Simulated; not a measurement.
# Cs2YTlCl6: the cost of one run

Method: DFT PBE, scalar-relativistic, plane waves, PAW.

2 further runs of the same task are left out: 2 that didn't finish.

## 1. The starting structure

It takes space group Fm-3m (No. 225, cubic). The conventional cell has a = 11.500 Å, b = 11.500 Å, c = 11.500 Å, α = 90.00°, β = 90.00°, γ = 90.00°. Around Cs (site symmetry -43m) lie 12 Cl at 4.07 Å. Y (site symmetry m-3m) has 6 Cl at 2.65 Å as nearest neighbours. Tl (site symmetry m-3m) is surrounded by 6 Cl at 3.10 Å. Cl (site symmetry 4mm) has 1 Y at 2.65 Å and 1 Tl at 3.10 Å as nearest neighbours.

As a file:

```cif
data_structure
_symmetry_space_group_name_H-M 'P 1'
_symmetry_Int_Tables_number 1
_cell_length_a 8.1314
_cell_length_b 8.1314
_cell_length_c 8.1314
_cell_angle_alpha 60.000
_cell_angle_beta 60.000
_cell_angle_gamma 60.000
_cell_volume 380.18
loop_
_atom_site_label
_atom_site_type_symbol
_atom_site_fract_x
_atom_site_fract_y
_atom_site_fract_z
_atom_site_occupancy
Cs1 Cs 0.75000 0.75000 0.75000 1
Cs2 Cs 0.25000 0.25000 0.25000 1
Y1 Y 0.00000 0.00000 0.00000 1
Tl1 Tl 0.50000 0.50000 0.50000 1
Cl1 Cl 0.76993 0.23007 0.23007 1
Cl2 Cl 0.23007 0.23007 0.76993 1
Cl3 Cl 0.23007 0.76993 0.76993 1
Cl4 Cl 0.23007 0.76993 0.23007 1
Cl5 Cl 0.76993 0.23007 0.76993 1
Cl6 Cl 0.76993 0.76993 0.23007 1
```

Source of the structure: the Materials Project (structure only).

(A quick probe on a coarse mesh, which set the mesh and smearing, is not shown.)

## 3. The relaxation

File input.yaml:

```yaml
crystal:
  lattice:
    - [0.0, 5.7498, 5.7498]
    - [5.7498, 0.0, 5.7498]
    - [5.7498, 5.7498, 0.0]
  atoms:
    - { symbol: Cs, position: [0.75, 0.75, 0.75] }
    - { symbol: Cs, position: [0.25, 0.25, 0.25] }
    - { symbol: "Y", position: [0.0, 0.0, 0.0] }
    - { symbol: Tl, position: [0.5, 0.5, 0.5] }
    - { symbol: Cl, position: [0.769927, 0.230073, 0.230073] }
    - { symbol: Cl, position: [0.230073, 0.230073, 0.769927] }
    - { symbol: Cl, position: [0.230073, 0.769927, 0.769927] }
    - { symbol: Cl, position: [0.230073, 0.769927, 0.230073] }
    - { symbol: Cl, position: [0.769927, 0.230073, 0.769927] }
    - { symbol: Cl, position: [0.769927, 0.769927, 0.230073] }
basis:
  ecutwfc: 420
kpoints:
  mp_grid: { grid: [4, 4, 4] }
hamiltonian:
  xc: pbe
scf:
  occupations: { method: gaussian, width: 0.02 }
output:
  forces: true
  stress: true
  eigenvalues: true
  write_density: true
  write_potential: true
  elf: true
  volumetric_format: npy
relax:
  adjacent_minimum: "off"
  f_tol: 0.005
  max_steps: 80
  cell: { stress_tol: 0.05 }
```

Run with:

```console
> dft run input.yaml --threads 2 --pin off --max-ram 5120MiB --backend cpu --events-out ev --progress --plain --runs-dir out
```

Q: Estimate wall time and peak memory on 2 threads of Arm Neoverse N1, shared host.

About 51 s, with a peak of 0.78 GiB.
